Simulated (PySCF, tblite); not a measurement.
**C₅H₈F₂GeO: geometry, infrared bands and NMR shifts**

Wanted: the infrared bands and NMR shifts of C₅H₈F₂GeO (`C=C1CC([O][GeH]([F])[F])C1`), by calculation.

Computed with tblite 0.8.0 and PySCF 2.14.0, with density-fitted response routines of our own, on a single molecule in the gas phase. Atoms are numbered from 0 throughout.

### Step 1. The molecule as given

17 atoms, charge 0, multiplicity 1; geometry from: force field or distance geometry start.

Bonds of the start (Å): C0–C1 1.34, C1–C2 1.49, C2–C3 1.53, C3–O4 1.38, O4–Ge5 1.75, Ge5–F6 1.74, Ge5–F7 1.75, C3–C8 1.51, C8–C1 1.48, C0–H9 1.10, C0–H10 1.08, C2–H11 1.10, C2–H12 1.12, C3–H13 1.11, Ge5–H14 1.55, C8–H15 1.11, C8–H16 1.12.

### Step 2. Relaxing the molecule with GFN2-xTB

What the job is given:

```
{"job": {"kind": "relax", "xc": "GFN2-xTB", "basis": "xTB"}, "charge": 0, "multiplicity": 1}
C      2.977500     0.418600     0.096200
C      1.694800     0.152600    -0.186600
C      0.770300    -1.013400    -0.128800
C     -0.337800     0.016700     0.092300
O     -1.503200    -0.394300    -0.513200
Ge    -2.980900    -0.268200     0.416400
F     -2.815500     0.435400     1.999800
F     -3.589500    -1.895200     0.661700
C      0.553200     0.941500    -0.694400
H      3.308300     1.454100    -0.072600
H      3.672900    -0.309700     0.476100
H      0.923000    -1.712200     0.709800
H      0.712900    -1.473900    -1.143900
H     -0.409600     0.379700     1.140700
H     -4.050600     0.463300    -0.433700
H      0.506200     0.813100    -1.791900
H      0.561000     2.003900    -0.339000
```

Run with:

```sh
OMP_NUM_THREADS=1 python probes_run.py task.json out
```

The driver reads the jobs from task.json and runs them one after another.

What it wrote:

```text
step      E/eV     max force
  0    -824.07283    2.975
  1    -824.33709    2.102
  2    -824.47393    1.253
  3    -824.56549    0.558
  4    -824.60592    0.499
  5    -824.63440    0.376
  6    -824.65384    0.415
  7    -824.67067    0.407
  8    -824.68216    0.319
  9    -824.68952    0.234
 10    -824.69499    0.208
 11    -824.70079    0.192
 12    -824.70748    0.260
 13    -824.71360    0.215
 14    -824.71733    0.140
 15    -824.71935    0.101
 16    -824.72109    0.117
 17    -824.72302    0.121
 18    -824.72512    0.116
 19    -824.72748    0.120
 20    -824.73026    0.136
 21    -824.73328    0.136
 22    -824.73607    0.154
 23    -824.73837    0.128
 24    -824.74055    0.134
 25    -824.74329    0.197
 26    -824.74692    0.242
 27    -824.75122    0.214
 28    -824.75558    0.149
 29    -824.75950    0.145
 30    -824.76302    0.171
 31    -824.76667    0.204
 32    -824.77035    0.160
 33    -824.77392    0.163
 34    -824.77801    0.174
 35    -824.78301    0.242
 36    -824.78823    0.235
 37    -824.79263    0.140
 38    -824.79557    0.129
 39    -824.79752    0.126
 40    -824.79944    0.165
 41    -824.80082    0.234
 42    -824.80234    0.162
 43    -824.80362    0.090
 44    -824.80572    0.113
 45    -824.80747    0.160
 46    -824.81008    0.160
 47    -824.81172    0.108
 48    -824.81296    0.099
 49    -824.81419    0.121
 50    -824.81547    0.115
 51    -824.81665    0.094
 52    -824.81747    0.066
 53    -824.81800    0.052
 54    -824.81842    0.063
 55    -824.81886    0.062
 56    -824.81934    0.078
 57    -824.81986    0.104
 58    -824.82026    0.046
 59    -824.82054    0.043
 60    -824.82072    0.030
 61    -824.82091    0.039
 62    -824.82112    0.044
 63    -824.82135    0.033
 64    -824.82151    0.026
 65    -824.82162    0.032
 66    -824.82174    0.038
 67    -824.82192    0.039
 68    -824.82215    0.033
 69    -824.82239    0.033
 70    -824.82260    0.037
 71    -824.82280    0.040
 72    -824.82296    0.036
 73    -824.82308    0.025
 74    -824.82315    0.020
 75    -824.82324    0.027
 76    -824.82338    0.037
 77    -824.82361    0.040
 78    -824.82395    0.048
 79    -824.82432    0.042
 80    -824.82466    0.046
 81    -824.82501    0.057
 82    -824.82547    0.063
 83    -824.82615    0.071
 84    -824.82709    0.091
 85    -824.82762    0.077
 86    -824.82862    0.073
 87    -824.82936    0.053
 88    -824.83036    0.067
 89    -824.83106    0.067
 90    -824.83174    0.061
 91    -824.83230    0.052
 92    -824.83278    0.054
 93    -824.83326    0.052
 94    -824.83394    0.065
 95    -824.83489    0.078
 96    -824.83614    0.077
 97    -824.83736    0.110
 98    -824.83859    0.091
 99    -824.83962    0.079
100    -824.84056    0.045
101    -824.84089    0.049
102    -824.84129    0.040
103    -824.84154    0.037
104    -824.84185    0.035
105    -824.84214    0.038
106    -824.84240    0.037
107    -824.84262    0.028
108    -824.84281    0.030
109    -824.84296    0.027
110    -824.84308    0.027
111    -824.84321    0.028
112    -824.84337    0.032
113    -824.84361    0.046
114    -824.84391    0.046
115    -824.84414    0.027
116    -824.84425    0.017
117    -824.84431    0.013
118    -824.84434    0.014
119    -824.84438    0.014
120    -824.84442    0.014
121    -824.84447    0.013
122    -824.84452    0.016
123    -824.84457    0.021
124    -824.84464    0.023
125    -824.84471    0.019
126    -824.84476    0.016
127    -824.84480    0.016
128    -824.84484    0.015
129    -824.84490    0.017
130    -824.84496    0.022
131    -824.84504    0.024
132    -824.84514    0.030
133    -824.84530    0.042
134    -824.84559    0.061
135    -824.84604    0.067
136    -824.84666    0.071
137    -824.84731    0.072
138    -824.84782    0.101
139    -824.84850    0.102
140    -824.84933    0.136
141    -824.85115    0.088
142    -824.85222    0.085
143    -824.85279    0.090
144    -824.85392    0.071
145    -824.85443    0.049
146    -824.85490    0.084
147    -824.85525    0.059
148    -824.85557    0.051
149    -824.85596    0.055
150    -824.85628    0.050
151    -824.85678    0.046
152    -824.85723    0.061
153    -824.85762    0.057
154    -824.85804    0.046
155    -824.85839    0.028
156    -824.85861    0.025
157    -824.85869    0.018
158    -824.85875    0.018
159    -824.85881    0.019
160    -824.85885    0.021
161    -824.85893    0.019
162    -824.85899    0.017
163    -824.85905    0.015
164    -824.85911    0.019
165    -824.85917    0.017
166    -824.85922    0.014
167    -824.85926    0.020
168    -824.85930    0.015
169    -824.85937    0.019
170    -824.85944    0.020
171    -824.85952    0.022
172    -824.85959    0.016
173    -824.85961    0.036
174    -824.85970    0.012
175    -824.85976    0.014
176    -824.85977    0.051
177    -824.85991    0.019
178    -824.85999    0.017
179    -824.85819    0.170
180    -824.86007    0.013
181    -824.86014    0.014
182    -824.85908    0.164
183    -824.86032    0.017
184    -824.86047    0.022
185    -824.85910    0.188
186    -824.86069    0.025
187    -824.86085    0.031
188    -824.85940    0.196
189    -824.86116    0.038
190    -824.86137    0.043
191    -824.85989    0.218
192    -824.86183    0.045
193    -824.86215    0.052
194    -824.86112    0.216
195    -824.86299    0.060
196    -824.86351    0.065
197    -824.86326    0.226
198    -824.86520    0.067
199    -824.86618    0.066
200    -824.86763    0.212
201    -824.87006    0.087
202    -824.87256    0.079
203    -824.87609    0.227
204    -824.88039    0.103
205    -824.88616    0.163
206    -824.88843    0.225
207    -824.89113    0.265
208    -824.89160    0.272
209    -824.89299    0.270
210    -824.89623    0.243
211    -824.89842    0.097
212    -824.89976    0.165
213    -824.90156    0.091
214    -824.90246    0.112
215    -824.90465    0.103
216    -824.90543    0.123
217    -824.90615    0.059
218    -824.90700    0.066
219    -824.90776    0.058
220    -824.90839    0.067
221    -824.90957    0.075
222    -824.91070    0.081
223    -824.91188    0.072
224    -824.91286    0.060
225    -824.91396    0.069
226    -824.91516    0.077
227    -824.91575    0.079
228    -824.91673    0.048
229    -824.91726    0.042
230    -824.91761    0.056
231    -824.91796    0.040
232    -824.91828    0.035
233    -824.91848    0.025
234    -824.91859    0.023
235    -824.91875    0.026
236    -824.91891    0.024
237    -824.91905    0.025
238    -824.91916    0.027
239    -824.91925    0.025
240    -824.91936    0.021
241    -824.91949    0.022
242    -824.91960    0.024
243    -824.91966    0.021
244    -824.91972    0.018
245    -824.91979    0.016
246    -824.91985    0.028
247    -824.91989    0.015
248    -824.91992    0.017
249    -824.91995    0.019
250    -824.92000    0.022
251    -824.92007    0.029
252    -824.92016    0.034
253    -824.92031    0.031
254    -824.92049    0.027
255    -824.92038    0.057
256    -824.92075    0.046
257    -824.92091    0.024
258    -824.92103    0.036
259    -824.92117    0.020
260    -824.92130    0.021
261    -824.92139    0.021
262    -824.92150    0.024
263    -824.92161    0.036
264    -824.92169    0.017
265    -824.92175    0.017
266    -824.92179    0.015
267    -824.92182    0.015
268    -824.92184    0.010
```

Relaxation path: (not every step is listed)

```tsv
step	energy from step 0 (eV)	largest force (eV/Å)
0	0.0000	2.9754
1	-0.2643	2.1024
2	-0.4011	1.2532
3	-0.4927	0.5579
4	-0.5331	0.4989
5	-0.5616	0.3756
6	-0.5810	0.4148
7	-0.5978	0.4067
8	-0.6093	0.3190
33	-0.7011	0.1630
58	-0.7474	0.0462
83	-0.7533	0.0707
108	-0.7700	0.0301
133	-0.7725	0.0418
158	-0.7859	0.0184
183	-0.7875	0.0166
208	-0.8188	0.2720
233	-0.8457	0.0255
258	-0.8482	0.0361
263	-0.8488	0.0356
264	-0.8489	0.0175
265	-0.8489	0.0167
266	-0.8490	0.0154
267	-0.8490	0.0146
268	-0.8490	0.0100
```

Close pairs (by a distance rule), those that changed most:

```tsv
bond	before (Å)	after (Å)	change (Å)
Ge5–H14	1.550	1.474	-0.076
O4–Ge5	1.750	1.697	-0.053
C3–O4	1.376	1.414	+0.038
C3–C8	1.506	1.540	+0.034
C8–H16	1.120	1.089	-0.031
C1–C8	1.478	1.506	+0.029
C2–H12	1.116	1.092	-0.025
C0–C1	1.340	1.316	-0.025
```

The final coordinates are the input of the step that follows.

### Step 3. Infrared spectrum with GFN2-xTB

What the job is given:

```
{"job": {"kind": "ir", "xc": "GFN2-xTB", "basis": "xTB"}, "charge": 0, "multiplicity": 1}
C      2.660275    -0.274473    -0.620895
C      1.479516     0.041891    -0.134551
C      0.636066    -0.496799     0.990758
C     -0.281560     0.729659     0.833242
O     -1.674724     0.508715     0.733213
Ge    -2.671749    -0.506645    -0.191168
F     -2.336546    -2.185572     0.066541
F     -2.370614    -0.381289    -1.891775
C      0.475275     1.119087    -0.450398
H      3.098680     0.272056    -1.438588
H      3.232790    -1.094837    -0.222502
H      1.122572    -0.615193     1.957321
H      0.124332    -1.425529     0.731973
H     -0.169393     1.460655     1.639337
H     -4.072734    -0.186347     0.135197
H     -0.106972     0.905650    -1.348461
H      0.847787     2.141002    -0.500231
```

What it wrote:

```text
mode    cm-1     km/mol
  1      12.3      1.55
  2      41.0      0.17
  3      89.0      1.21
  4     112.8     10.47
  5     157.0      7.41
  6     179.4     17.51
  7     215.6     53.39
  8     301.1      8.72
  9     368.0      6.00
 10     430.5     17.52
 11     443.5      3.30
 12     474.3     96.90
 13     485.3    134.88
 14     513.7     98.57
 15     543.9     33.81
 16     593.9     70.97
 17     643.8      0.01
 18     656.5     19.68
 19     855.0      0.06
 20     861.6     11.39
 21     893.6     30.50
 22     934.3      0.01
 23     972.8     53.65
 24    1004.4      0.33
 25    1031.7      3.07
 26    1061.1      1.74
 27    1109.4    144.31
 28    1137.2     36.42
 29    1183.3      5.23
 30    1213.9      0.89
 31    1224.2     17.03
 32    1237.0     13.76
 33    1297.8     57.95
 34    1404.0      0.92
 35    1424.0     11.21
 36    1435.8      0.10
 37    1781.9     36.38
 38    2120.6    126.01
 39    2928.7     31.49
 40    2972.6      4.99
 41    2976.7     27.94
 42    2999.1     30.15
 43    3001.8     27.27
 44    3102.6     13.43
 45    3128.0     30.01
```

Which atoms move in the most intense modes:

```tsv
cm⁻¹	km/mol	atoms
474	96.9	F7 26 %, F6 24 %, O4 16 %, Ge5 13 %
485	134.9	F6 39 %, F7 36 %, Ge5 25 %
514	98.6	C3 30 %, Ge5 21 %, O4 13 %
594	71.0	H14 81 %
973	53.6	C2 31 %, C8 31 %, O4 11 %
1109	144.3	C3 39 %, O4 19 %, H12 12 %, H15 10 %
1298	58.0	H13 65 %, C3 20 %
2121	126.0	H14 99 %
```

### Step 4. NMR shieldings: PBE0/pcSseg-1

The job, as its differences from that of step 3:

```diff
@@ -1,2 +1,2 @@
-{"job": {"kind": "ir", "xc": "GFN2-xTB", "basis": "xTB"}, "charge": 0, "multiplicity": 1}
+{"job": {"kind": "nmr", "xc": "PBE0", "basis": "pcSseg-1"}, "charge": 0, "multiplicity": 1}
 C      2.660275    -0.274473    -0.620895
```

Level: GIAO PBE0/pcSseg-1 NMR shielding, non-relativistic, gas phase.

What it wrote:

```text
coarse grid: 68872 points
cycle   1  E = -2546.0385645869  dE =  5.963e-01  |g| = 1.357e+00  |ddm| = 4.003e+00
cycle   2  E = -2545.7469754712  dE =  2.916e-01  |g| = 1.940e+00  |ddm| = 1.857e+00
cycle   3  E = -2546.2650369212  dE = -5.181e-01  |g| = 1.732e-01  |ddm| = 1.208e+00
cycle   4  E = -2546.2693475610  dE = -4.311e-03  |g| = 6.938e-02  |ddm| = 1.609e-01
cycle   5  E = -2546.2701397300  dE = -7.922e-04  |g| = 1.916e-02  |ddm| = 6.373e-02
cycle   6  E = -2546.2702037395  dE = -6.401e-05  |g| = 4.714e-03  |ddm| = 1.498e-02
cycle   7  E = -2546.2702077150  dE = -3.975e-06  |g| = 4.761e-04  |ddm| = 3.322e-03
final grid: 146472 points
cycle   8  E = -2546.2701878936  dE = -6.482e-08  |g| = 5.452e-04  |ddm| = 2.296e-03
cycle   9  E = -2546.2701878263  dE =  6.738e-08  |g| = 7.605e-04  |ddm| = 1.176e-03
cycle  10  E = -2546.2701879638  dE = -1.375e-07  |g| = 9.589e-05  |ddm| = 7.012e-04
cycle  11  E = -2546.2701879657  dE = -1.965e-09  |g| = 1.825e-05  |ddm| = 7.688e-05
cycle  12  E = -2546.2701879658  dE = -8.731e-11  |g| = 4.167e-06  |ddm| = 1.669e-05
converged SCF energy = -2546.2701879658

GIAO shielding tensors (ppm)
atom      isotropic    diamagn.    paramagn.     s11        s22        s33       span
  0 C       70.442     252.619    -182.178    -43.806     91.923    163.208    207.015
  1 C       39.874     263.944    -224.070    -73.206     31.651    161.176    234.382
  2 C      140.760     250.701    -109.941    121.911    137.421    162.948     41.037
  3 C      113.402     246.774    -133.372     78.333     95.913    165.959     87.626
  4 O      225.553     400.032    -174.479    198.299    235.468    242.892     44.594
  5 Ge    1374.123    2754.418   -1380.295   1304.226   1362.183   1455.961    151.735
  6 F      322.764     477.315    -154.551    259.685    307.598    401.010    141.325
  7 F      324.093     477.540    -153.447    260.589    310.219    401.471    140.882
  8 C      140.866     250.550    -109.683    121.999    137.402    163.198     41.200
  9 H       26.295      30.285      -3.989     22.589     25.423     30.874      8.286
 10 H       26.291      30.326      -4.035     22.582     25.410     30.881      8.299
 11 H       28.408      31.020      -2.612     25.177     26.878     33.168      7.991
 12 H       28.391      32.132      -3.740     24.179     29.487     31.508      7.329
 13 H       26.861      30.332      -3.471     22.258     26.295     32.031      9.773
 14 H       26.422      26.293       0.128     19.211     19.980     40.074     20.863
 15 H       28.381      31.880      -3.500     24.407     29.551     31.183      6.776
 16 H       28.439      30.935      -2.496     25.173     26.916     33.230      8.057
```

Wall time 99 s (1 thread of Arm Neoverse N1, shared host); peak memory 0.94 GiB.

Shifts follow as δ = σ(reference) − σ, with reference shieldings (ppm) from runs at the same level and on the same kind of geometry: ¹H TMS 31.72, ¹³C TMS 186.9, ¹⁹F CFCl3 170.9, ¹⁷O H2O 336.1, ⁷³Ge GeMe4 1331. The references are single molecules in the gas phase, so shifts against H2O, NH3, PH3, H3PO4 or CFCl3 are not on the usual liquid scales and can be off by tens of ppm. Atoms listed in one row are averaged.

```tsv
atoms	environment	σ (ppm)	δ (ppm)
C1	fully substituted alkene carbon	39.9	147.1
C0	terminal =CH2 carbon	70.4	116.5
C3	sp3 CH bonded to O	113.4	73.5
C2, C8	allylic sp3 CH2	140.8	46.1
H9, H10	hydrogen on a terminal =CH2 carbon	26.29	5.42
H14	hydrogen on a germanium bonded to 2 F, O	26.42	5.30
H13	hydrogen on an sp3 CH bonded to O	26.86	4.86
H12, H15	hydrogen on an allylic sp3 CH2	28.39	3.33
H11, H16	hydrogen on an allylic sp3 CH2	28.42	3.29
O4	oxygen bonded to C, Ge	225.6	110.5
Ge5	germanium bonded to 2 F, O, H	1374	-43
F6, F7	fluorine bonded to Ge	323.4	-152.5
```

The run also stored atomic charges by several schemes (e):

```tsv
atoms	Mulliken	IAO	Hirshfeld	ESP fit
C0	-0.06	-0.34	-0.12	-0.68
C1	-0.44	0.02	0.01	0.33
C2, C8	-0.08	-0.30	-0.08	-0.42
C3	0.07	0.10	0.05	0.43
O4	-0.73	-0.60	-0.23	-0.59
Ge5	1.37	1.49	0.62	1.00
F6, F7	-0.49	-0.52	-0.24	-0.36
```

Mayer bond orders: C0–C1 2.02, C1–C2 1.01, C2–C3 1.01, C3–O4 0.80, O4–Ge5 0.92, Ge5–F6 0.80, Ge5–F7 0.80, C3–C8 1.01, C8–C1 1.01.

Ring of atoms C1, C2, C3, C8: NICS(0) 2.7, NICS(1) -1.3, NICS(1)zz 0.7 ppm (means of both faces; NICS(1) differs between them: -2.7 and 0.1).

The two faces differ (NICS(1)zz 3.2 and -1.8 ppm).

The fields below are evaluated on a grid from the run's orbitals.

Frontier orbitals at PBE0/pcSseg-1, with the share of their density that lies nearest to each atom:

```tsv
orbital	energy (eV)	lies on
HOMO	-7.36	C0, C1 about 35 % each
LUMO	0.00	C1 28 %; C0 22 %; H9, H10 about 7 % each
```

ELF in a plane through or near 4 of the atoms.

Values, 10 rows by 14 columns:
```
0.00 0.00 0.00 0.00 0.00 0.00 0.00 0.00 0.00 0.00 0.00 0.00 0.00 0.00
0.00 0.00 0.00 0.00 0.00 0.00 0.01 0.00 0.00 0.00 0.00 0.00 0.00 0.00
0.00 0.00 0.00 0.00 0.00 0.11 0.13 0.23 0.00 0.00 0.00 0.00 0.00 0.00
0.00 0.00 0.00 0.16 0.04 0.15 0.65 0.95 0.01 0.02 0.05 0.43 0.02 0.00
0.00 0.00 0.02 0.41 0.48 0.54 0.71 0.36 0.19 0.19 0.30 1.00 0.87 0.00
0.00 0.00 0.02 0.32 0.65 0.25 0.67 0.11 0.32 0.23 0.27 1.00 0.89 0.00
0.00 0.00 0.02 0.67 0.58 0.21 0.64 0.94 0.02 0.18 0.17 0.17 0.05 0.00
0.00 0.00 0.00 0.07 0.02 0.02 0.42 0.97 0.00 0.29 0.20 0.00 0.00 0.00
0.00 0.00 0.00 0.00 0.00 0.00 0.02 0.04 0.00 0.01 0.00 0.00 0.00 0.00
0.00 0.00 0.00 0.00 0.00 0.00 0.00 0.00 0.00 0.00 0.00 0.00 0.00 0.00
```
The map spans 13.3 Å across and 9.1 Å up, centred on the molecule. Atoms in the plane (x, y in Å): C1 (-1.5, 0.0), Ge5 (2.7, 0.0), H12 (0.0, -1.6), H14 (4.1, 0.2).

log10 of the density (e/Å³) in the same plane.

Ten even steps from ' ' (-4.0) to '@' (1.4):
```
                                                        
                                                        
                    ..::::::....                        
                  ::::--------::..                      
              ....::--========--::..........            
          ....::::--==++****++==--::::::::::::..        
        ..::--======++**####**++============----::..    
        ::--==++++++**########++++++++++++++++==--..    
        ::--++******########**++++****##******++--::    
      ..::==++**####%%%%##**++++****##@@%%####**==::..  
      ..--==++**####%%%%##**++++****%%@@%%##**++==::    
      ..::==++******########**++++****##****++==--::    
        ::--++****++****######++==++****++++==--::..    
        ::--==++++==++++######**==++++++++==--::..      
        ..::::--------==++**++++--==++++==--::..        
            ..::::::----======--::--====--::            
                  ..::::------::....::::..              
                      ..........                        
                                                        
                                                        
```
The map spans 13.3 Å across and 9.1 Å up, centred on the molecule. Atoms in the plane (x, y in Å): C1 (-1.5, 0.0), Ge5 (2.7, 0.0), H12 (0.0, -1.6), H14 (4.1, 0.2).

On the surface of density 0.002 e/bohr³ the electrostatic potential runs from -1.13 V near F6 to 1.69 V near H14.

### Step 5. Results

| quantity | value |
| --- | --- |
| strongest single infrared mode (GFN2-xTB) | 1109 cm⁻¹, 144 km/mol |
| zero-point energy (GFN2-xTB) | 73.7 kcal/mol |
| ¹³C shifts against TMS (PBE0/pcSseg-1, means over atoms taken as alike) | 147.1, 116.5, 73.5, 46.1 ppm |
| ¹H shifts against TMS (PBE0/pcSseg-1, means over atoms taken as alike) | 5.42, 5.30, 4.86, 3.33, 3.29 ppm |
| ¹⁷O shifts against H2O (PBE0/pcSseg-1) | 110.5 ppm |
| ⁷³Ge shifts against GeMe4 (PBE0/pcSseg-1) | -43 ppm |
| ¹⁹F shifts against CFCl3 (PBE0/pcSseg-1, means over atoms taken as alike) | -152.5 ppm |
| surface potential, least and greatest | -1.13 V and 1.69 V |

**Reading.** The optimisation took 268 steps and gained 0.849 eV; among the close pairs (by a distance rule), Ge5–H14 changed most, from 1.550 to 1.474 Å. No mode is imaginary among the 45: a minimum at this level. The strongest single mode, at 1109 cm⁻¹, is carried by C3, O4, H12, H15. Unscaled tight-binding wavenumbers are off by several per cent, some by more. Its intensities can rank the bands wrongly. C1 (fully substituted alkene carbon) lies farthest downfield among carbon, at 147.1 ppm; an sp2 carbon of a C=C bond. H9, H10 (mean) (hydrogen on a terminal =CH2 carbon) lies farthest downfield among hydrogen, at 5.42 ppm; olefinic region. At PBE0/pcSseg-1: Shielding is most anisotropic at C1 (span 234 ppm, paramagnetic term -224 ppm). Spin-orbit coupling is left out, which matters for shieldings and couplings at and beside the heavy atoms.
